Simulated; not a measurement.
# BeGe2: a trial structure relaxed

Aim: relax BeGe2 from this start, ThSi2 type (I4_1/amd, No. 141), and see where it ends.

Computed with an electronic-structure code (DFT PBE, scalar-relativistic, plane waves, PAW, unless a step's input says otherwise).

## 1. The starting structure

It takes space group I4_1/amd (No. 141, tetragonal). The conventional cell has a = 3.687 Å, b = 3.687 Å, c = 12.821 Å, α = 90.00°, β = 90.00°, γ = 90.00°. Be (site symmetry -4m2) is surrounded by 12 Ge at 2.82 Å. Ge (site symmetry 2mm) has 3 Ge at 2.13 to 2.14 Å as nearest neighbours.

As a file:

```
Be Ge
1.0
    -1.84372    1.84372    6.41056
     1.84372   -1.84372    6.41056
     1.84372    1.84372   -6.41056
Be Ge
2 4
Direct
  0.00000 0.00000 0.00000
  0.75000 0.25000 0.50000
  0.41650 0.41650 0.00000
  0.16650 0.66650 0.50000
  0.33350 0.83350 0.50000
  0.58350 0.58350 0.00000
```

## 2. Probe: one point at the start

Contents of input.yaml:

```yaml
crystal:
  lattice:
    - [-1.8437185763, 1.8437185763, 6.4105639107]
    - [1.8437185763, -1.8437185763, 6.4105639107]
    - [1.8437185763, 1.8437185763, -6.4105639107]
  atoms:
    - { symbol: Be, position: [0.0, 0.0, 0.0] }
    - { symbol: Be, position: [0.75, 0.25, 0.5] }
    - { symbol: Ge, position: [0.4165, 0.4165, 0.0] }
    - { symbol: Ge, position: [0.1665, 0.6665, 0.5] }
    - { symbol: Ge, position: [0.3335, 0.8335, 0.5] }
    - { symbol: Ge, position: [0.5835, 0.5835, 0.0] }
basis:
  ecutwfc: 420
kpoints:
  mp_grid: { grid: [8, 8, 8] }
hamiltonian:
  xc: pbe
scf:
  occupations: { method: gaussian, width: 0.1 }
  lower_state_search: "off"
output:
  forces: true
  stress: true
  eigenvalues: true
```

Run with:

```bash
$ dft run input.yaml --threads 1 --pin off --max-ram 2560MiB --backend cpu --events-out ev --progress --plain --runs-dir out
```

Standard output, cut to the lines that bear on the results:

```text
Warning: RAYON_NUM_THREADS=1 ignored (pool sized by the plan → 1); use --threads N
[...]
Pseudopotentials: kind: paw
Pseudopotential: Be, paw, valence charge 2, recommended cutoff 420 eV (normal), Be.paw
Pseudopotential: Ge, paw, valence charge 14, recommended cutoff 420 eV (normal), Ge.paw
Functional definition: PBE
[...]
Crystal: 6 atoms, lattice volume = 87.166 Å³
Basis set: ecut = 420 eV, 1729 PW (Γ), FFT grids on a1+a3, a2+a3, a3, exchange–correlation on 50×50×96 points (8 copies of the dense FFT grid, shifted against one another)
Bands: 36, of which v1, the nominal top of the filled ones, is band 30 counted from 1 (29 counted from 0)
Symmetry: 16 space group operations
Space group: I41/amd (ITA 141), of the structure as read, at distance tolerance 4.4e-5 Å
k-points: 59 of 512
[...]
SCF iter   1: F=—  HF=-17356.419514 eV  |F-HF|=—  |Δ(HF+E_count)|=         —  Δρ=3.35e-3  dr2=1.28e-2  ethr=1.77e-3  ⟨swp⟩=5.4  Hψ=7813  notcnv=0
[...]
SCF iter   7: F=-17356.417005 eV  HF=-17356.417005 eV  |F-HF|=7.20e-10  |Δ(HF+E_count)|=   2.85e-8  Δρ=2.71e-6  dr2=7.94e-9  ethr=1.67e-10  ⟨swp⟩=6.8  Hψ=7614  notcnv=0
[...]
SCF converged after 7 iterations
Free energy (F): -17356.417005 eV
[...]
E sigma→0 (E₀):  -17356.409971 eV
Entropy (-TS):   -0.014068 eV (-2.345 meV/atom)
Fermi energy:    11.792647 eV
[...]
--- Forces (eV/Å), atoms counted from 1 ---
  atom   1  Be     0.00000000     0.00000000    -0.00000000
  atom   2  Be    -0.00000000     0.00000000     0.00000000
  atom   3  Ge    -0.00000000     0.00000000     0.63831314
  atom   4  Ge     0.00000000    -0.00000000     0.63831314
  atom   5  Ge     0.00000000     0.00000000    -0.63831314
  atom   6  Ge    -0.00000000    -0.00000000    -0.63831314
[...]
--- Stress (GPa, compression-positive) ---
       26.415015       0.000000      -0.000000
        0.000000      26.415015       0.000000
       -0.000000       0.000000      54.612011
  P = ⅓ Tr σ = 35.8140 GPa (358.140 kbar)
--- Band table (eV; the first three rows and the last of 59) ---
[...]
```

Wall time 11 s (1 thread of Intel Xeon Platinum 8259CL at 2.50GHz (Skylake/Cascade Lake), shared host); peak memory 0.48 GiB.

Read-out: pressure 35.8 GPa, largest force 0.64 eV/Å, gap on this mesh none (metal). Stress or forces are large, so a loose relaxation on a coarse mesh comes first.

## 3. A loose first relaxation

Edit input.yaml of step 2 so:

```diff
@@ -15,3 +15,3 @@
 kpoints:
-  mp_grid: { grid: [8, 8, 8] }
+  mp_grid: { grid: [6, 6, 6] }
 hamiltonian:
@@ -25 +25,6 @@
   eigenvalues: true
+relax:
+  adjacent_minimum: "off"
+  f_tol: 0.04
+  max_steps: 70
+  cell: { stress_tol: 0.4 }
```

Run with:

```bash
$ dft run input.yaml --threads 1 --pin off --max-ram 2560MiB --backend cpu --events-out ev --progress --plain --runs-dir out
```

Standard output:

```text
Warning: RAYON_NUM_THREADS=1 ignored (pool sized by the plan → 1); use --threads N
basis.fft_grid_basis auto: the FFT boxes are laid along the combinations [[1, 0, 1], [0, 1, 1], [0, 0, 1]] of the cell's own vectors, 3.687, 3.687 and 6.921 Å long. The dense box has 25×25×48 points. Along the cell's own vectors, as sized, it would have 48×48×48, 3.69 times as many. Of the 16 symmetry operations that the crystal satisfies within crystal.symmetry.tolerance (time reversal apart; of a slab, those that keep its plane) the dense box along the cell's own vectors carries 16, and the one as laid loses 14 of those. basis.fft_grid_basis: typed keeps the cell's own vectors: state it where this run's energies or levels are differenced outside the engine with another run's, or held beside a run that keeps those vectors.
Engine: dft, x86_64-unknown-linux-gnu
[... 4 set-up lines as earlier in the session ...]
  parameter kappa = 0.804
  parameter beta = 0.06672455060314922
  exchange = pbe_x(kappa = kappa, mu = beta*pi^2/3)
  correlation = pbe_c(beta = beta)
Crystal: 6 atoms, lattice volume = 87.166 Å³
Basis set: ecut = 420 eV, 1729 PW (Γ), FFT grids on a1+a3, a2+a3, a3, exchange–correlation on 50×50×96 points (8 copies of the dense FFT grid, shifted against one another)
Bands: 36, of which v1, the nominal top of the filled ones, is band 30 counted from 1 (29 counted from 0)
[... 2 set-up lines as earlier in the session ...]
k-points: 30 of 216
Non-local potential: Be, projectors of the file, l = 0: 2, l = 1: 2, l = 2: 1
Non-local potential: Ge, projectors of the file, l = 0: 2, l = 1: 2, l = 2: 3, l = 3: 1
PAW form: soft (Blöchl's): semilocal exchange-correlation on the pseudo side does not see the compensation charge
PAW one-centre angular grid: Be, 110 points (default); XC on 64 Gauss nodes
PAW one-centre angular grid: Ge, 590 points (default); XC on 64 Gauss nodes
Initial density: superposition of atomic densities (neutral atoms: chi_scale 0, normalization atom), corrected by the library's trained network
Initial wavefunctions: pseudopotential atomic-orbital guess
Functional: x = pbe(κ = 0.804, μ = 0.2195149727645171), c = pbe(β = 0.06672455060314922)
SCF iter   1: F=—  HF=-17356.460513 eV  |F-HF|=—  |Δ(HF+E_count)|=         —  Δρ=3.12e-3  dr2=5.96e-3  ethr=1.77e-3  ⟨swp⟩=5.6  Hψ=4008  notcnv=0
preconditioner: auto → Kerker (q_TF=auto, 2.564 Å⁻¹)  [metal: Δε(μ)=0.040 eV  Ē_g=21.464 eV  σ=0.100 eV  W_gap=0.22  n_scr=24 (ndim 8)  ℏωp=30.8 eV  f_vac=0.000  D(μ)=3.44/eV (n_scr^D=32)]
SCF iter   2: F=—  HF=-17356.460953 eV  |F-HF|=—  |Δ(HF+E_count)|=   4.39e-4  Δρ=1.99e-3  dr2=2.66e-3  ethr=9.93e-6  ⟨swp⟩=2.0  Hψ=1525  notcnv=0
SCF iter   3: F=—  HF=-17356.461064 eV  |F-HF|=—  |Δ(HF+E_count)|=   1.12e-4  Δρ=3.05e-4  dr2=7.87e-5  ethr=4.44e-6  ⟨swp⟩=3.0  Hψ=2005  notcnv=0
SCF iter   4: F=—  HF=-17356.461015 eV  |F-HF|=—  |Δ(HF+E_count)|=   4.92e-5  Δρ=1.71e-4  dr2=2.28e-5  ethr=1.31e-7  ⟨swp⟩=2.0  Hψ=1952  notcnv=0
SCF iter   5: F=—  HF=-17356.460897 eV  |F-HF|=—  |Δ(HF+E_count)|=   1.18e-4  Δρ=7.78e-5  dr2=6.37e-6  ethr=3.81e-8  ⟨swp⟩=2.8  Hψ=1972  notcnv=0
SCF iter   6: F=—  HF=-17356.460897 eV  |F-HF|=—  |Δ(HF+E_count)|=   1.83e-7  Δρ=2.43e-5  dr2=7.96e-7  ethr=1.06e-8  ⟨swp⟩=2.6  Hψ=1447  notcnv=0
SCF iter   7: F=-17356.460896 eV  HF=-17356.460896 eV  |F-HF|=1.42e-8  |Δ(HF+E_count)|=   1.11e-7  Δρ=4.53e-6  dr2=3.32e-8  ethr=1.67e-10  ⟨swp⟩=5.3  Hψ=4010  notcnv=0
SCF 1 converged in 7 iterations: F = -17356.460896 eV  dr2 = 3.32e-8
relax step   1: F+E_penalty+E_count = -17356.46089641 eV  Δ(F+E_penalty+E_count) = +0.000e0 eV  max|allowed force component| = 6.015e-1 eV/Å  Δτ_max = 0.0000 Å  P = +36.318 GPa  Ω = 87.166 Å³  (7 SCF iters, dr2 threshold 1.00e-7 eV, accepted)
[... from here on, the SCF cycles and remarks between the steps are left out ...]
relax step   2: F+E_penalty+E_count = -17358.19733232 eV  Δ(F+E_penalty+E_count) = -1.736e0 eV  max|allowed force component| = 4.300e-1 eV/Å  Δτ_max = 0.0150 Å  P = +20.168 GPa  Ω = 96.004 Å³  energy of the carried Pulay correction = -2.779e-3 eV  (6 SCF iters, dr2 threshold 6.00e-7 eV, accepted)
relax step   3: F+E_penalty+E_count = -17359.13658244 eV  Δ(F+E_penalty+E_count) = -9.393e-1 eV  max|allowed force component| = 2.475e-1 eV/Å  Δτ_max = 0.0213 Å  P = +10.754 GPa  Ω = 102.756 Å³  energy of the carried Pulay correction = -4.728e-3 eV  (6 SCF iters, dr2 threshold 6.00e-7 eV, accepted)
relax step   4: F+E_penalty+E_count = -17359.66082299 eV  Δ(F+E_penalty+E_count) = -5.242e-1 eV  max|allowed force component| = 1.664e-1 eV/Å  Δτ_max = 0.0239 Å  P = +4.826 GPa  Ω = 107.593 Å³  energy of the carried Pulay correction = -6.043e-3 eV  (6 SCF iters, dr2 threshold 6.00e-7 eV, accepted)
relax step   5: F+E_penalty+E_count = -17360.09305064 eV  Δ(F+E_penalty+E_count) = -4.322e-1 eV  max|allowed force component| = 1.491e-1 eV/Å  Δτ_max = 0.0292 Å  P = +1.894 GPa  Ω = 108.418 Å³  energy of the carried Pulay correction = -6.260e-3 eV  (6 SCF iters, dr2 threshold 6.00e-7 eV, accepted)
relax step   6: F+E_penalty+E_count = -17360.45733490 eV  Δ(F+E_penalty+E_count) = -3.643e-1 eV  max|allowed force component| = 5.388e-2 eV/Å  Δτ_max = 0.0296 Å  P = -1.120 GPa  Ω = 107.617 Å³  energy of the carried Pulay correction = -6.049e-3 eV  (6 SCF iters, dr2 threshold 6.00e-7 eV, accepted)
relax step   7: F+E_penalty+E_count = -17360.51599702 eV  Δ(F+E_penalty+E_count) = -5.866e-2 eV  max|allowed force component| = 1.946e-1 eV/Å  Δτ_max = 0.0087 Å  P = -0.625 GPa  Ω = 105.958 Å³  energy of the carried Pulay correction = -5.606e-3 eV  (5 SCF iters, dr2 threshold 6.00e-7 eV, accepted)
relax step   8: F+E_penalty+E_count = -17360.71359750 eV  Δ(F+E_penalty+E_count) = -1.976e-1 eV  max|allowed force component| = 2.455e-1 eV/Å  Δτ_max = 0.0220 Å  P = +0.525 GPa  Ω = 101.002 Å³  energy of the carried Pulay correction = -4.235e-3 eV  (6 SCF iters, dr2 threshold 6.00e-7 eV, accepted)
relax step   9: F+E_penalty+E_count = -17360.91711570 eV  Δ(F+E_penalty+E_count) = -2.035e-1 eV  max|allowed force component| = 3.150e-1 eV/Å  Δτ_max = 0.0229 Å  P = +0.126 GPa  Ω = 95.995 Å³  energy of the carried Pulay correction = -2.776e-3 eV  (7 SCF iters, dr2 threshold 6.00e-7 eV, accepted)
relax step  10: F+E_penalty+E_count = -17360.94789216 eV  Δ(F+E_penalty+E_count) = -3.078e-2 eV  max|allowed force component| = 2.252e-1 eV/Å  Δτ_max = 0.0027 Å  P = -0.070 GPa  Ω = 94.103 Å³  energy of the carried Pulay correction = -2.204e-3 eV  (6 SCF iters, dr2 threshold 6.00e-7 eV, accepted)
relax step  11: F+E_penalty+E_count = -17360.95246058 eV  Δ(F+E_penalty+E_count) = -4.568e-3 eV  max|allowed force component| = 7.247e-2 eV/Å  Δτ_max = 0.0072 Å  P = +0.115 GPa  Ω = 93.113 Å³  energy of the carried Pulay correction = -1.900e-3 eV  (5 SCF iters, dr2 threshold 6.00e-7 eV, accepted)
relax step  12: F+E_penalty+E_count = -17360.95319169 eV  Δ(F+E_penalty+E_count) = -7.311e-4 eV  max|allowed force component| = 2.723e-2 eV/Å  Δτ_max = 0.0001 Å  P = -0.089 GPa  Ω = 93.816 Å³  energy of the carried Pulay correction = -2.116e-3 eV  (5 SCF iters, dr2 threshold 5.62e-7 eV, accepted)
relax step  13: F+E_penalty+E_count = -17361.59066280 eV  Δ(F+E_penalty+E_count) = -6.375e-1 eV  max|allowed force component| = 4.289e-2 eV/Å  Δτ_max = 0.0000 Å  P = +6.752 GPa  Ω = 93.816 Å³  stress off target by 1.86e1 GPa  SCF on the basis re-selected at this cell (its energy is not comparable with the rows above)  (8 SCF iters)
relax step  14: F+E_penalty+E_count = -17361.91603105 eV  Δ(F+E_penalty+E_count) = -3.254e-1 eV  max|allowed force component| = 7.796e-2 eV/Å  Δτ_max = 0.0057 Å  P = +3.437 GPa  Ω = 96.413 Å³  energy of the carried Pulay correction = -6.176e-4 eV  (6 SCF iters, dr2 threshold 6.00e-7 eV, accepted)
relax step  15: F+E_penalty+E_count = -17362.16895410 eV  Δ(F+E_penalty+E_count) = -2.529e-1 eV  max|allowed force component| = 9.168e-2 eV/Å  Δτ_max = 0.0061 Å  P = +2.000 GPa  Ω = 97.015 Å³  energy of the carried Pulay correction = -7.310e-4 eV  (5 SCF iters, dr2 threshold 6.00e-7 eV, accepted)
relax step  16: F+E_penalty+E_count = -17362.42255965 eV  Δ(F+E_penalty+E_count) = -2.536e-1 eV  max|allowed force component| = 3.745e-2 eV/Å  Δτ_max = 0.0108 Å  P = +1.995 GPa  Ω = 95.874 Å³  energy of the carried Pulay correction = -2.979e-4 eV  (7 SCF iters, dr2 threshold 6.00e-7 eV, accepted)
relax step  17: F+E_penalty+E_count = -17362.61455296 eV  Δ(F+E_penalty+E_count) = -1.920e-1 eV  max|allowed force component| = 5.247e-2 eV/Å  Δτ_max = 0.0092 Å  P = +1.931 GPa  Ω = 94.731 Å³  energy of the carried Pulay correction = +9.352e-5 eV  (6 SCF iters, dr2 threshold 6.00e-7 eV, accepted)
relax step  18: F+E_penalty+E_count = -17362.76857608 eV  Δ(F+E_penalty+E_count) = -1.540e-1 eV  max|allowed force component| = 9.605e-2 eV/Å  Δτ_max = 0.0005 Å  P = +1.180 GPa  Ω = 94.737 Å³  energy of the carried Pulay correction = +1.714e-4 eV  (6 SCF iters, dr2 threshold 6.00e-7 eV, accepted)
relax step  19: F+E_penalty+E_count = -17362.86112409 eV  Δ(F+E_penalty+E_count) = -9.255e-2 eV  max|allowed force component| = 3.300e-1 eV/Å  Δτ_max = 0.0347 Å  P = +1.435 GPa  Ω = 92.033 Å³  energy of the carried Pulay correction = +8.368e-4 eV  (6 SCF iters, dr2 threshold 6.00e-7 eV, accepted)
relax step  20: F+E_penalty+E_count = -17362.85847847 eV  Δ(F+E_penalty+E_count) = +2.646e-3 eV  max|allowed force component| = 4.228e-1 eV/Å  Δτ_max = 0.0626 Å  P = +1.498 GPa  Ω = 92.619 Å³  energy of the carried Pulay correction = +8.085e-4 eV  (7 SCF iters, dr2 threshold 6.00e-7 eV, rejected (line search))
relax step  21: F+E_penalty+E_count = -17362.89541923 eV  Δ(F+E_penalty+E_count) = -3.430e-2 eV  max|allowed force component| = 1.926e-2 eV/Å  Δτ_max = 0.0264 Å  P = +0.224 GPa  Ω = 93.385 Å³  energy of the carried Pulay correction = +6.091e-4 eV  (8 SCF iters, accepted)
relax step  22: F+E_penalty+E_count = -17362.90183232 eV  Δ(F+E_penalty+E_count) = -6.413e-3 eV  max|allowed force component| = 7.504e-2 eV/Å  Δτ_max = 0.0042 Å  P = -0.758 GPa  Ω = 93.797 Å³  energy of the carried Pulay correction = +5.584e-4 eV  (5 SCF iters, dr2 threshold 6.00e-7 eV, accepted)
relax step  23: F+E_penalty+E_count = -17362.87909707 eV  Δ(F+E_penalty+E_count) = +2.274e-2 eV  max|allowed force component| = 1.482e-1 eV/Å  Δτ_max = 0.0008 Å  P = -1.062 GPa  Ω = 93.093 Å³  energy of the carried Pulay correction = +7.712e-4 eV  (5 SCF iters, dr2 threshold 6.00e-7 eV, rejected (line search))
relax step  24: F+E_penalty+E_count = -17362.90752913 eV  Δ(F+E_penalty+E_count) = -5.697e-3 eV  max|allowed force component| = 2.580e-2 eV/Å  Δτ_max = 0.0084 Å  P = +0.352 GPa  Ω = 92.515 Å³  energy of the carried Pulay correction = +8.324e-4 eV  (8 SCF iters, accepted)
relax step  25: F+E_penalty+E_count = -17362.90794700 eV  Δ(F+E_penalty+E_count) = -4.179e-4 eV  max|allowed force component| = 1.884e-3 eV/Å  Δτ_max = 0.0017 Å  P = -0.020 GPa  Ω = 92.858 Å³  energy of the carried Pulay correction = +7.679e-4 eV  (5 SCF iters, dr2 threshold 5.58e-7 eV, accepted)
relax step  26: F+E_penalty+E_count = -17363.05168151 eV  Δ(F+E_penalty+E_count) = -1.437e-1 eV  max|allowed force component| = 1.301e-2 eV/Å  Δτ_max = 0.0000 Å  P = +2.040 GPa  Ω = 92.858 Å³  stress off target by 5.60e0 GPa  SCF on the basis re-selected at this cell (its energy is not comparable with the rows above)  (8 SCF iters)
relax step  27: F+E_penalty+E_count = -17363.09550856 eV  Δ(F+E_penalty+E_count) = -4.383e-2 eV  max|allowed force component| = 4.390e-2 eV/Å  Δτ_max = 0.0058 Å  P = +1.362 GPa  Ω = 93.852 Å³  energy of the carried Pulay correction = -2.292e-4 eV  (6 SCF iters, dr2 threshold 6.00e-7 eV, accepted)
relax step  28: F+E_penalty+E_count = -17363.12700680 eV  Δ(F+E_penalty+E_count) = -3.150e-2 eV  max|allowed force component| = 6.820e-2 eV/Å  Δτ_max = 0.0185 Å  P = +0.333 GPa  Ω = 95.842 Å³  energy of the carried Pulay correction = -6.819e-4 eV  (5 SCF iters, dr2 threshold 6.00e-7 eV, accepted)
relax step  29: F+E_penalty+E_count = -17363.13124339 eV  Δ(F+E_penalty+E_count) = -4.237e-3 eV  max|allowed force component| = 1.011e-2 eV/Å  Δτ_max = 0.0034 Å  P = +0.092 GPa  Ω = 96.027 Å³  energy of the carried Pulay correction = -7.225e-4 eV  (5 SCF iters, dr2 threshold 6.00e-7 eV, accepted)
relax step  30: F+E_penalty+E_count = -17363.13230933 eV  Δ(F+E_penalty+E_count) = -1.066e-3 eV  max|allowed force component| = 1.018e-2 eV/Å  Δτ_max = 0.0000 Å  P = +0.108 GPa  Ω = 96.027 Å³  stress off target by 3.33e-1 GPa  SCF on the basis re-selected at this cell (its energy is not comparable with the rows above)  (6 SCF iters)
basis re-selected at this cell: Δ(F+E_penalty+E_count) = -1.066e-3 eV, ΔP = +0.016 GPa vs the last step (what re-selecting the basis moved, of the pressure what is left beyond the Pulay correction that the steps carried, after the strain that the cell walked since its last selection, with what the two solves' SCF thresholds leave and, on support functions, any second-order correction that the steps lacked; it is no measure of the basis error at this ecutwfc). The dense FFT grid was sized anew with the basis: this SCF ran on 20×20×80 points, the steps before it on 20×20×75, so part of this shift can come from that change (see relax.cell in the input reference). This SCF's stress stands 3.33e-1 GPa from its target on what of the cell is left free (relax.cell.stress_tol is 4.00e-1 GPa) and its largest allowed force component is 1.02e-2 eV/Å (relax.f_tol is 4.00e-2 eV/Å): within both
SCF converged after 6 iterations
Free energy (F): -17363.132309 eV
Harris-Foulkes:  -17363.132309 eV  (|F-HF|=7.64e-11)
Internal energy: -17363.125389 eV  (E = F + TS)
E sigma→0 (E₀):  -17363.128849 eV
Entropy (-TS):   -0.006920 eV (-1.153 meV/atom)
Fermi energy:    9.959984 eV
--- Per-component energies (eV) ---
  E_band       = -489.306691
  E_kinetic    = 479.789455
  E_local      = -9163.425365  (includes V_loc(G=0)·N_el)
  E_nonlocal   = 1672.126792
  E_hartree    = 4026.937084
  E_xc         = -340.778924
  E_vxc        = -298.378847  (∫ρ·V_xc dr)
  E_paw        = -8186.863479  (= ΣΔE_a)
  E_vpaw       = -1233.294310  (= ΣTr[D̂ρ^β])
  E_aug_tail   = 0.001264  (compensation charges beyond the density's cutoff)
  E_ewald      = -5850.912216
  E_smearing   = -0.006920  (= −TS)
  E_closure    = -0.000000  (closes the sum)
  Σ components = -17363.132309   (vs F -17363.132309, Δ=0.00e0)
--- Forces (eV/Å), atoms counted from 1 ---
  atom   1  Be     0.00000000     0.00000000    -0.00000000
  atom   2  Be    -0.00000000    -0.00000000     0.00000000
  atom   3  Ge    -0.00000000     0.00000000    -0.01017790
  atom   4  Ge    -0.00000000    -0.00000000    -0.01017790
  atom   5  Ge     0.00000000    -0.00000000     0.01017790
  atom   6  Ge     0.00000000    -0.00000000     0.01017790
  max |Σ_I F_I| component: 7.81e-18 eV/Å
--- Stress (GPa, compression-positive) ---
       -0.004297      -0.000000       0.000000
       -0.000000      -0.004297       0.000000
        0.000000      -0.000000       0.332515
  P = ⅓ Tr σ = 0.1080 GPa (1.080 kbar)
--- Band table (eV; the first three rows and the last of 30) ---
  k-point 0: bands = ["-14.6851", "-14.6849", "-14.6837", "-14.6833", "-14.6529", "-14.6365", "-14.6164", "-14.6003", "-14.5938", "-14.5938", "-14.5829", "-14.5829", "-14.5639", "-14.5639", "-14.5572", "-14.5572", "-14.5548", "-14.5537", "-14.5515", "-14.5505", "-2.8400", "-2.0488", "-1.5287", "0.2531", "3.6322", "7.5034", "8.0689", "12.9430", "12.9430", "12.9643", "12.9643", "13.2105", "15.8405", "15.8405", "15.9012", "15.9012"]
[... 3 lines left out ...]
--- Relaxed structure (27 steps of the walk, 25 accepted, 3 SCFs on fresh bases) ---
  F+E_penalty+E_count = -17363.13230933 eV   max|allowed force component| = 1.018e-2 eV/Å   (the final SCF, on the basis selected at the relaxed cell)
  cell:  # Å, volume = 96.0272 Å³
    - [-1.448439499644837, 1.448439499644837, 11.442835311234644]
    - [1.448439499644837, -1.448439499644837, 11.442835311234644]
    - [1.448439499644837, 1.448439499644837, -11.442835311234644]
  atoms:
    - { symbol: Be, position: [1.4728180001401696e-19, 1.4728180001401427e-19, -2.6547331623620453e-33] }
    - { symbol: Be, position: [0.7500000000000002, 0.25, 0.5000000000000001] }
    - { symbol: Ge, position: [0.4333097034741837, 0.4333097034741837, 5.2313132126792905e-33] }
    - { symbol: Ge, position: [0.1833097034741839, 0.683309703474184, 0.5] }
    - { symbol: Ge, position: [0.31669029652581643, 0.8166902965258165, 0.5] }
    - { symbol: Ge, position: [0.5666902965258165, 0.5666902965258165, -2.5851482392530248e-33] }
```

Wall time 4.4 min (1 thread of Intel Xeon Platinum 8259CL at 2.50GHz (Skylake/Cascade Lake), shared host); peak memory 0.47 GiB.

Step by step:

```csv
step,energy from step 1 (eV/cell),largest force component (eV/Å),pressure (GPa),volume (Å³)
1,0.0000,0.6015,36.32,87.17
2,-1.7364,0.4300,20.17,96.00
3,-2.6757,0.2475,10.75,102.76
4,-3.1999,0.1664,4.83,107.59
5,-3.6322,0.1491,1.89,108.42
6,-3.9964,0.0539,-1.12,107.62
7,-4.0551,0.1946,-0.62,105.96
8,-4.2527,0.2455,0.52,101.00
9,-4.4562,0.3150,0.13,96.00
10,-4.4870,0.2252,-0.07,94.10
11,-4.4916,0.0725,0.11,93.11
12,-4.4923,0.0272,-0.09,93.82
13,-5.1298,0.0429,6.75,93.82
14,-5.4551,0.0780,3.44,96.41
15,-5.7081,0.0917,2.00,97.01
16,-5.9617,0.0374,1.99,95.87
17,-6.1537,0.0525,1.93,94.73
18,-6.3077,0.0960,1.18,94.74
19,-6.4002,0.3300,1.43,92.03
20,-6.3976,0.4228,1.50,92.62
21,-6.4345,0.0193,0.22,93.38
22,-6.4409,0.0750,-0.76,93.80
23,-6.4182,0.1482,-1.06,93.09
24,-6.4466,0.0258,0.35,92.51
25,-6.4471,0.0019,-0.02,92.86
26,-6.5908,0.0130,2.04,92.86
27,-6.6346,0.0439,1.36,93.85
28,-6.6661,0.0682,0.33,95.84
29,-6.6703,0.0101,0.09,96.03
30,-6.6714,0.0102,0.11,96.03
```

Step 1 is the start. Steps 13, 26, 30 each repeat the geometry before them on a plane-wave basis chosen anew, so the energy can jump there without any move. Steps 20, 23 were tried and not accepted.

Lengths and angles in the start's conventional setting:

|  | before | after | change |
| --- | --- | --- | --- |
| a (Å) | 3.687 | 2.897 | -21.4 % |
| b (Å) | 3.687 | 2.897 | -21.4 % |
| c (Å) | 12.821 | 22.886 | +78.5 % |
| volume (Å³/atom) | 14.53 | 16.00 | +10.2 % |
| shortest distance (Å) | 2.129 | 2.554 | +20.0 % |
| space group (0.01 Å) | I4_1/amd | I4_1/amd | same |

The run keeps the 16 symmetry operations of the start, so it could not have lowered the symmetry.

[end of part 1 of 2]
